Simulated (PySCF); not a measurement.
**GaS⁻ at other levels of theory**

Aim: see what other levels and later steps give for GaS⁻.

Computed with PySCF 2.14.0. Level: each script names its method and basis.

3 further runs of the same task are left out: 3 that didn't finish.

### 1 Starting geometry

GaS⁻: 2 atoms, charge -1, spin multiplicity 1.

Bond lengths: Ga1–S2 2.175 Å.

### 2 The base run

File input.py:

```python
from pyscf import gto, scf, mp

mol = gto.M(
    atom='Ga 0 0 0; S 0 0 2.175',
    basis='ano-rcc-vdzp',
    charge=-1,
    spin=0,
    symmetry=True,
    verbose=4,
)
mf = scf.RHF(mol)
mf = mf.sfx2c1e()
mf.kernel()
mp.MP2(mf, frozen=14).kernel()
mf.dip_moment()
print('orbital energies (hartree):', mf.mo_energy[..., max(0, mol.nelec[1]-3):mol.nelec[0]+3].round(4))
```

On the command line:

```
$ OMP_NUM_THREADS=1 python input.py
```

What it wrote, shortened:

```text
[lines on the frontier levels of each cycle are left out]
PySCF version 2.14.0

[INPUT] verbose = 4
[INPUT] num. atoms = 2
[INPUT] num. electrons = 48
[INPUT] charge = -1
[INPUT] spin (= nelec alpha-beta = 2S) = 0
[INPUT] symmetry True subgroup None
[INPUT] Mole.unit = angstrom
[INPUT] Symbol           X                Y                Z      unit          X                Y                Z       unit  Magmom
[INPUT]  1 Ga     0.000000000000   0.000000000000   0.000000000000 AA    0.000000000000   0.000000000000   0.000000000000 Bohr   0.0
[INPUT]  2 S      0.000000000000   0.000000000000   2.175000000000 AA    0.000000000000   0.000000000000   4.110154320929 Bohr   0.0

nuclear repulsion = 120.676734076469
point group symmetry = Coov
symmetry origin: [0.         0.         1.39920147]
symmetry axis x: [1. 0. 0.]
symmetry axis y: [0. 1. 0.]
symmetry axis z: [0. 0. 1.]
num. orbitals of irrep A1 = 19
num. orbitals of irrep E1x = 10
num. orbitals of irrep E1y = 10
num. orbitals of irrep E2x = 3
num. orbitals of irrep E2y = 3
number of shells = 6
number of NR pGTOs = 204
number of NR cGTOs = 45
basis = ano-rcc-vdzp
ecp = {}

******** <class 'pyscf.x2c.sfx2c1e.sfX2C1eSymAdaptedRHF'> ********
method = sfX2C1eSymAdaptedRHF
initial guess = minao
damping factor = 0
level_shift factor = 0
DIIS = <class 'pyscf.scf.diis.CDIIS'>
diis_start_cycle = 1
diis_space = 8
diis_damp = 0
SCF conv_tol = 1e-09
SCF conv_tol_grad = None
SCF max_cycles = 50
direct_scf = True
direct_scf_tol = 1e-13

******** <class 'pyscf.x2c.sfx2c1e.SpinFreeX2CHelper'> ********
approx = 1e
xuncontract = 1
Freeze 0 electrons in irreps []
    48 free electrons in irreps A1 E1x E1y E2x E2y
Set gradient conv threshold to 3.16228e-05
Initial guess from minao.
init E= -2340.76101596331
cycle= 1 E= -2340.80418994629  delta_E= -0.0432  |g|= 0.453  |ddm|= 1.82
cycle= 2 E= -2340.85359806957  delta_E= -0.0494  |g|= 0.37  |ddm|= 1.42
cycle= 3 E= -2340.90415507964  delta_E= -0.0506  |g|= 0.0391  |ddm|= 0.517
cycle= 4 E= -2340.90476043669  delta_E= -0.000605  |g|= 0.0219  |ddm|= 0.105
cycle= 5 E= -2340.90488819173  delta_E= -0.000128  |g|= 0.00377  |ddm|= 0.0461
cycle= 6 E= -2340.90490310938  delta_E= -1.49e-05  |g|= 0.00126  |ddm|= 0.0209
cycle= 7 E= -2340.90490494298  delta_E= -1.83e-06  |g|= 0.000482  |ddm|= 0.00611
cycle= 8 E= -2340.90490531064  delta_E= -3.68e-07  |g|= 0.000131  |ddm|= 0.00312
cycle= 9 E= -2340.9049053388  delta_E= -2.82e-08  |g|= 1.99e-05  |ddm|= 0.000987
cycle= 10 E= -2340.90490533914  delta_E= -3.34e-10  |g|= 3.02e-06  |ddm|= 6.7e-05
Extra cycle  E= -2340.90490533915  delta_E= -8.64e-12  |g|= 1.13e-06  |ddm|= 6.76e-06
converged SCF energy = -2340.90490533915

******** <class 'pyscf.mp.mp2.RMP2'> ********
nocc = 10, nmo = 31
frozen orbitals 14
E(RMP2) = -2341.29208908479  E_corr = -0.387183745638866
E(SCS-RMP2) = -2341.26072228252  E_corr = -0.35581694336992
E_corr(same-spin) = -0.125542559303906
E_corr(oppo-spin) = -0.261641186334959
Dipole moment(X, Y, Z, Debye):  0.00000, -0.00000, -7.54062
orbital energies (hartree): [-0.1199 -0.1199 -0.0967  0.2519  0.2519  0.3544]
```

Wall time 3.9 s (1 thread of Intel Xeon Platinum 8375C at 2.90GHz, shared host); peak memory 0.15 GiB.

Base result: E(SCF) = -2340.904905 Eh, 10 cycles, E(MP2) − E(SCF) = -0.38718 Eh.

The bond length is a typed value, not an optimised one. The dipole of an ion depends on the origin.

### 3 SCF alone

Run 1 changes step after the SCF: mp2 → none.

input.py: that of step 2 with these lines changed.

```diff
@@ -1,2 +1,2 @@
-from pyscf import gto, scf, mp
+from pyscf import gto, scf
 
@@ -13,3 +13,2 @@
 mf.kernel()
-mp.MP2(mf, frozen=14).kernel()
 mf.dip_moment()
```

On the command line:

```
$ OMP_NUM_THREADS=1 python input.py
```

What it wrote:

```text
PySCF version 2.14.0

[INPUT] verbose = 4
[INPUT] num. atoms = 2
[INPUT] num. electrons = 48
[INPUT] charge = -1
[INPUT] spin (= nelec alpha-beta = 2S) = 0
[INPUT] symmetry True subgroup None
[INPUT] Mole.unit = angstrom
[INPUT] Symbol           X                Y                Z      unit          X                Y                Z       unit  Magmom
[INPUT]  1 Ga     0.000000000000   0.000000000000   0.000000000000 AA    0.000000000000   0.000000000000   0.000000000000 Bohr   0.0
[INPUT]  2 S      0.000000000000   0.000000000000   2.175000000000 AA    0.000000000000   0.000000000000   4.110154320929 Bohr   0.0

nuclear repulsion = 120.676734076469
point group symmetry = Coov
symmetry origin: [0.         0.         1.39920147]
symmetry axis x: [1. 0. 0.]
symmetry axis y: [0. 1. 0.]
symmetry axis z: [0. 0. 1.]
num. orbitals of irrep A1 = 19
num. orbitals of irrep E1x = 10
num. orbitals of irrep E1y = 10
num. orbitals of irrep E2x = 3
num. orbitals of irrep E2y = 3
number of shells = 6
number of NR pGTOs = 204
number of NR cGTOs = 45
basis = ano-rcc-vdzp
ecp = {}

******** <class 'pyscf.x2c.sfx2c1e.sfX2C1eSymAdaptedRHF'> ********
method = sfX2C1eSymAdaptedRHF
initial guess = minao
damping factor = 0
level_shift factor = 0
DIIS = <class 'pyscf.scf.diis.CDIIS'>
diis_start_cycle = 1
diis_space = 8
diis_damp = 0
SCF conv_tol = 1e-09
SCF conv_tol_grad = None
SCF max_cycles = 50
direct_scf = True
direct_scf_tol = 1e-13

******** <class 'pyscf.x2c.sfx2c1e.SpinFreeX2CHelper'> ********
approx = 1e
xuncontract = 1
Freeze 0 electrons in irreps []
    48 free electrons in irreps A1 E1x E1y E2x E2y
Set gradient conv threshold to 3.16228e-05
Initial guess from minao.
init E= -2340.76101596331
HOMO (A1) = -0.211094021653354  LUMO (E1y) = 0.0379644940846573  gap/eV = 6.77723
cycle= 1 E= -2340.80418994629  delta_E= -0.0432  |g|= 0.453  |ddm|= 1.82
HOMO (E1y) = -0.00215769069951799  LUMO (E1y) = 0.249366353004567  gap/eV = 6.84432
cycle= 2 E= -2340.85359806957  delta_E= -0.0494  |g|= 0.37  |ddm|= 1.42
HOMO (A1) = -0.0862475814217363  LUMO (E1y) = 0.253656429874617  gap/eV = 9.24926
cycle= 3 E= -2340.90415507964  delta_E= -0.0506  |g|= 0.0391  |ddm|= 0.517
HOMO (A1) = -0.0969369883421618  LUMO (E1y) = 0.251569398415585  gap/eV = 9.48334
cycle= 4 E= -2340.90476043669  delta_E= -0.000605  |g|= 0.0219  |ddm|= 0.105
HOMO (A1) = -0.0974773845717909  LUMO (E1y) = 0.251875903536532  gap/eV = 9.50639
cycle= 5 E= -2340.90488819173  delta_E= -0.000128  |g|= 0.00377  |ddm|= 0.0461
HOMO (A1) = -0.096802830535696  LUMO (E1y) = 0.252028058294782  gap/eV = 9.49217
cycle= 6 E= -2340.90490310938  delta_E= -1.49e-05  |g|= 0.00126  |ddm|= 0.0209
HOMO (A1) = -0.0968685513628125  LUMO (E1y) = 0.251890400571603  gap/eV = 9.49021
cycle= 7 E= -2340.90490494298  delta_E= -1.83e-06  |g|= 0.000482  |ddm|= 0.00611
HOMO (A1) = -0.0967554324775364  LUMO (E1y) = 0.251949289317755  gap/eV = 9.48874
cycle= 8 E= -2340.90490531064  delta_E= -3.68e-07  |g|= 0.000131  |ddm|= 0.00312
HOMO (A1) = -0.0967261233187977  LUMO (E1y) = 0.251947268579007  gap/eV = 9.48789
cycle= 9 E= -2340.9049053388  delta_E= -2.82e-08  |g|= 1.99e-05  |ddm|= 0.000987
HOMO (A1) = -0.096724417536318  LUMO (E1y) = 0.251945707717488  gap/eV = 9.48780
cycle= 10 E= -2340.90490533914  delta_E= -3.34e-10  |g|= 3.02e-06  |ddm|= 6.7e-05
HOMO (A1) = -0.0967244581715216  LUMO (E1y) = 0.251945493338662  gap/eV = 9.48779
Extra cycle  E= -2340.90490533915  delta_E= -8.64e-12  |g|= 1.13e-06  |ddm|= 6.76e-06
converged SCF energy = -2340.90490533915
Dipole moment(X, Y, Z, Debye):  0.00000, -0.00000, -7.54062
orbital energies (hartree): [-0.1199 -0.1199 -0.0967  0.2519  0.2519  0.3544]
```

Wall time 3.9 s (1 thread of Intel Xeon Platinum 8375C at 2.90GHz, shared host).

Outcome: E(SCF) = -2340.904905 Eh (no change), 10 cycles.

### 4 MP2

Run 2 changes frozen orbitals: 14 → none.

input.py: that of step 2 with these lines changed.

```diff
@@ -13,3 +13,3 @@
 mf.kernel()
-mp.MP2(mf, frozen=14).kernel()
+mp.MP2(mf).kernel()
 mf.dip_moment()
```

On the command line:

```
$ OMP_NUM_THREADS=1 python input.py
```

What it wrote:

```text
PySCF version 2.14.0

[INPUT] verbose = 4
[INPUT] num. atoms = 2
[INPUT] num. electrons = 48
[INPUT] charge = -1
[INPUT] spin (= nelec alpha-beta = 2S) = 0
[INPUT] symmetry True subgroup None
[INPUT] Mole.unit = angstrom
[INPUT] Symbol           X                Y                Z      unit          X                Y                Z       unit  Magmom
[INPUT]  1 Ga     0.000000000000   0.000000000000   0.000000000000 AA    0.000000000000   0.000000000000   0.000000000000 Bohr   0.0
[INPUT]  2 S      0.000000000000   0.000000000000   2.175000000000 AA    0.000000000000   0.000000000000   4.110154320929 Bohr   0.0

nuclear repulsion = 120.676734076469
point group symmetry = Coov
symmetry origin: [0.         0.         1.39920147]
symmetry axis x: [1. 0. 0.]
symmetry axis y: [0. 1. 0.]
symmetry axis z: [0. 0. 1.]
num. orbitals of irrep A1 = 19
num. orbitals of irrep E1x = 10
num. orbitals of irrep E1y = 10
num. orbitals of irrep E2x = 3
num. orbitals of irrep E2y = 3
number of shells = 6
number of NR pGTOs = 204
number of NR cGTOs = 45
basis = ano-rcc-vdzp
ecp = {}

******** <class 'pyscf.x2c.sfx2c1e.sfX2C1eSymAdaptedRHF'> ********
method = sfX2C1eSymAdaptedRHF
initial guess = minao
damping factor = 0
level_shift factor = 0
DIIS = <class 'pyscf.scf.diis.CDIIS'>
diis_start_cycle = 1
diis_space = 8
diis_damp = 0
SCF conv_tol = 1e-09
SCF conv_tol_grad = None
SCF max_cycles = 50
direct_scf = True
direct_scf_tol = 1e-13

******** <class 'pyscf.x2c.sfx2c1e.SpinFreeX2CHelper'> ********
approx = 1e
xuncontract = 1
Freeze 0 electrons in irreps []
    48 free electrons in irreps A1 E1x E1y E2x E2y
Set gradient conv threshold to 3.16228e-05
Initial guess from minao.
init E= -2340.76101596331
HOMO (A1) = -0.211094021653354  LUMO (E1y) = 0.0379644940846573  gap/eV = 6.77723
cycle= 1 E= -2340.80418994629  delta_E= -0.0432  |g|= 0.453  |ddm|= 1.82
HOMO (E1y) = -0.00215769069951799  LUMO (E1y) = 0.249366353004567  gap/eV = 6.84432
cycle= 2 E= -2340.85359806957  delta_E= -0.0494  |g|= 0.37  |ddm|= 1.42
HOMO (A1) = -0.0862475814217363  LUMO (E1y) = 0.253656429874617  gap/eV = 9.24926
cycle= 3 E= -2340.90415507964  delta_E= -0.0506  |g|= 0.0391  |ddm|= 0.517
HOMO (A1) = -0.0969369883421618  LUMO (E1y) = 0.251569398415585  gap/eV = 9.48334
cycle= 4 E= -2340.90476043669  delta_E= -0.000605  |g|= 0.0219  |ddm|= 0.105
HOMO (A1) = -0.0974773845717909  LUMO (E1y) = 0.251875903536532  gap/eV = 9.50639
cycle= 5 E= -2340.90488819173  delta_E= -0.000128  |g|= 0.00377  |ddm|= 0.0461
HOMO (A1) = -0.096802830535696  LUMO (E1y) = 0.252028058294782  gap/eV = 9.49217
cycle= 6 E= -2340.90490310938  delta_E= -1.49e-05  |g|= 0.00126  |ddm|= 0.0209
HOMO (A1) = -0.0968685513628125  LUMO (E1y) = 0.251890400571603  gap/eV = 9.49021
cycle= 7 E= -2340.90490494298  delta_E= -1.83e-06  |g|= 0.000482  |ddm|= 0.00611
HOMO (A1) = -0.0967554324775364  LUMO (E1y) = 0.251949289317755  gap/eV = 9.48874
cycle= 8 E= -2340.90490531064  delta_E= -3.68e-07  |g|= 0.000131  |ddm|= 0.00312
HOMO (A1) = -0.0967261233187977  LUMO (E1y) = 0.251947268579007  gap/eV = 9.48789
cycle= 9 E= -2340.9049053388  delta_E= -2.82e-08  |g|= 1.99e-05  |ddm|= 0.000987
HOMO (A1) = -0.096724417536318  LUMO (E1y) = 0.251945707717488  gap/eV = 9.48780
cycle= 10 E= -2340.90490533914  delta_E= -3.34e-10  |g|= 3.02e-06  |ddm|= 6.7e-05
HOMO (A1) = -0.0967244581715216  LUMO (E1y) = 0.251945493338662  gap/eV = 9.48779
Extra cycle  E= -2340.90490533915  delta_E= -8.64e-12  |g|= 1.13e-06  |ddm|= 6.76e-06
converged SCF energy = -2340.90490533915

******** <class 'pyscf.mp.mp2.RMP2'> ********
nocc = 24, nmo = 45
E(RMP2) = -2341.37370622381  E_corr = -0.468800884658865
E(SCS-RMP2) = -2341.33423795146  E_corr = -0.429332612316485
E_corr(same-spin) = -0.153725133777869
E_corr(oppo-spin) = -0.315075750880996
Dipole moment(X, Y, Z, Debye):  0.00000, -0.00000, -7.54062
orbital energies (hartree): [-0.1199 -0.1199 -0.0967  0.2519  0.2519  0.3544]
```

Wall time 3.6 s (1 thread of Intel Xeon Platinum 8375C at 2.90GHz, shared host).

Outcome: E(SCF) = -2340.904905 Eh (no change), 10 cycles, E(MP2) − E(SCF) = -0.46880 Eh.

### 5 Gradient

Run 3 changes step after the SCF: mp2 → gradient.

input.py: that of step 2 with these lines changed.

```diff
@@ -1,2 +1,2 @@
-from pyscf import gto, scf, mp
+from pyscf import gto, scf
 
@@ -13,3 +13,3 @@
 mf.kernel()
-mp.MP2(mf, frozen=14).kernel()
+mf.nuc_grad_method().kernel()
 mf.dip_moment()
```

On the command line:

```
$ OMP_NUM_THREADS=1 python input.py
```

What it wrote:

```text
PySCF version 2.14.0

[INPUT] verbose = 4
[INPUT] num. atoms = 2
[INPUT] num. electrons = 48
[INPUT] charge = -1
[INPUT] spin (= nelec alpha-beta = 2S) = 0
[INPUT] symmetry True subgroup None
[INPUT] Mole.unit = angstrom
[INPUT] Symbol           X                Y                Z      unit          X                Y                Z       unit  Magmom
[INPUT]  1 Ga     0.000000000000   0.000000000000   0.000000000000 AA    0.000000000000   0.000000000000   0.000000000000 Bohr   0.0
[INPUT]  2 S      0.000000000000   0.000000000000   2.175000000000 AA    0.000000000000   0.000000000000   4.110154320929 Bohr   0.0

nuclear repulsion = 120.676734076469
point group symmetry = Coov
symmetry origin: [0.         0.         1.39920147]
symmetry axis x: [1. 0. 0.]
symmetry axis y: [0. 1. 0.]
symmetry axis z: [0. 0. 1.]
num. orbitals of irrep A1 = 19
num. orbitals of irrep E1x = 10
num. orbitals of irrep E1y = 10
num. orbitals of irrep E2x = 3
num. orbitals of irrep E2y = 3
number of shells = 6
number of NR pGTOs = 204
number of NR cGTOs = 45
basis = ano-rcc-vdzp
ecp = {}

******** <class 'pyscf.x2c.sfx2c1e.sfX2C1eSymAdaptedRHF'> ********
method = sfX2C1eSymAdaptedRHF
initial guess = minao
damping factor = 0
level_shift factor = 0
DIIS = <class 'pyscf.scf.diis.CDIIS'>
diis_start_cycle = 1
diis_space = 8
diis_damp = 0
SCF conv_tol = 1e-09
SCF conv_tol_grad = None
SCF max_cycles = 50
direct_scf = True
direct_scf_tol = 1e-13

******** <class 'pyscf.x2c.sfx2c1e.SpinFreeX2CHelper'> ********
approx = 1e
xuncontract = 1
Freeze 0 electrons in irreps []
    48 free electrons in irreps A1 E1x E1y E2x E2y
Set gradient conv threshold to 3.16228e-05
Initial guess from minao.
init E= -2340.76101596331
HOMO (A1) = -0.211094021653354  LUMO (E1y) = 0.0379644940846573  gap/eV = 6.77723
cycle= 1 E= -2340.80418994629  delta_E= -0.0432  |g|= 0.453  |ddm|= 1.82
HOMO (E1y) = -0.00215769069951799  LUMO (E1y) = 0.249366353004567  gap/eV = 6.84432
cycle= 2 E= -2340.85359806957  delta_E= -0.0494  |g|= 0.37  |ddm|= 1.42
HOMO (A1) = -0.0862475814217363  LUMO (E1y) = 0.253656429874617  gap/eV = 9.24926
cycle= 3 E= -2340.90415507964  delta_E= -0.0506  |g|= 0.0391  |ddm|= 0.517
HOMO (A1) = -0.0969369883421618  LUMO (E1y) = 0.251569398415585  gap/eV = 9.48334
cycle= 4 E= -2340.90476043669  delta_E= -0.000605  |g|= 0.0219  |ddm|= 0.105
HOMO (A1) = -0.0974773845717909  LUMO (E1y) = 0.251875903536532  gap/eV = 9.50639
cycle= 5 E= -2340.90488819173  delta_E= -0.000128  |g|= 0.00377  |ddm|= 0.0461
HOMO (A1) = -0.096802830535696  LUMO (E1y) = 0.252028058294782  gap/eV = 9.49217
cycle= 6 E= -2340.90490310938  delta_E= -1.49e-05  |g|= 0.00126  |ddm|= 0.0209
HOMO (A1) = -0.0968685513628125  LUMO (E1y) = 0.251890400571603  gap/eV = 9.49021
cycle= 7 E= -2340.90490494298  delta_E= -1.83e-06  |g|= 0.000482  |ddm|= 0.00611
HOMO (A1) = -0.0967554324775364  LUMO (E1y) = 0.251949289317755  gap/eV = 9.48874
cycle= 8 E= -2340.90490531064  delta_E= -3.68e-07  |g|= 0.000131  |ddm|= 0.00312
HOMO (A1) = -0.0967261233187977  LUMO (E1y) = 0.251947268579007  gap/eV = 9.48789
cycle= 9 E= -2340.9049053388  delta_E= -2.82e-08  |g|= 1.99e-05  |ddm|= 0.000987
HOMO (A1) = -0.096724417536318  LUMO (E1y) = 0.251945707717488  gap/eV = 9.48780
cycle= 10 E= -2340.90490533914  delta_E= -3.34e-10  |g|= 3.02e-06  |ddm|= 6.7e-05
HOMO (A1) = -0.0967244581715216  LUMO (E1y) = 0.251945493338662  gap/eV = 9.48779
Extra cycle  E= -2340.90490533915  delta_E= -8.64e-12  |g|= 1.13e-06  |ddm|= 6.76e-06
converged SCF energy = -2340.90490533915

******** <class 'pyscf.grad.rhf.Gradients'> for <class 'pyscf.x2c.sfx2c1e.sfX2C1eSymAdaptedRHF'> ********
unit = Eh/Bohr
--------------- sfX2C1eSymAdaptedRHF gradients ---------------
         x                y                z
0 Ga     0.0000000000     0.0000000000    -0.0097890226
1 S     0.0000000000     0.0000000000     0.0097890226
----------------------------------------------
Dipole moment(X, Y, Z, Debye):  0.00000, -0.00000, -7.54062
orbital energies (hartree): [-0.1199 -0.1199 -0.0967  0.2519  0.2519  0.3544]
```

It took 22 s on 1 thread of Intel Xeon Platinum 8375C at 2.90GHz, shared host; peak memory 0.16 GiB.

This run: E(SCF) = -2340.904905 Eh (no change), 10 cycles, gradient on the second atom 0.0098 Eh/bohr.

(Continued in part 2 of 2.)
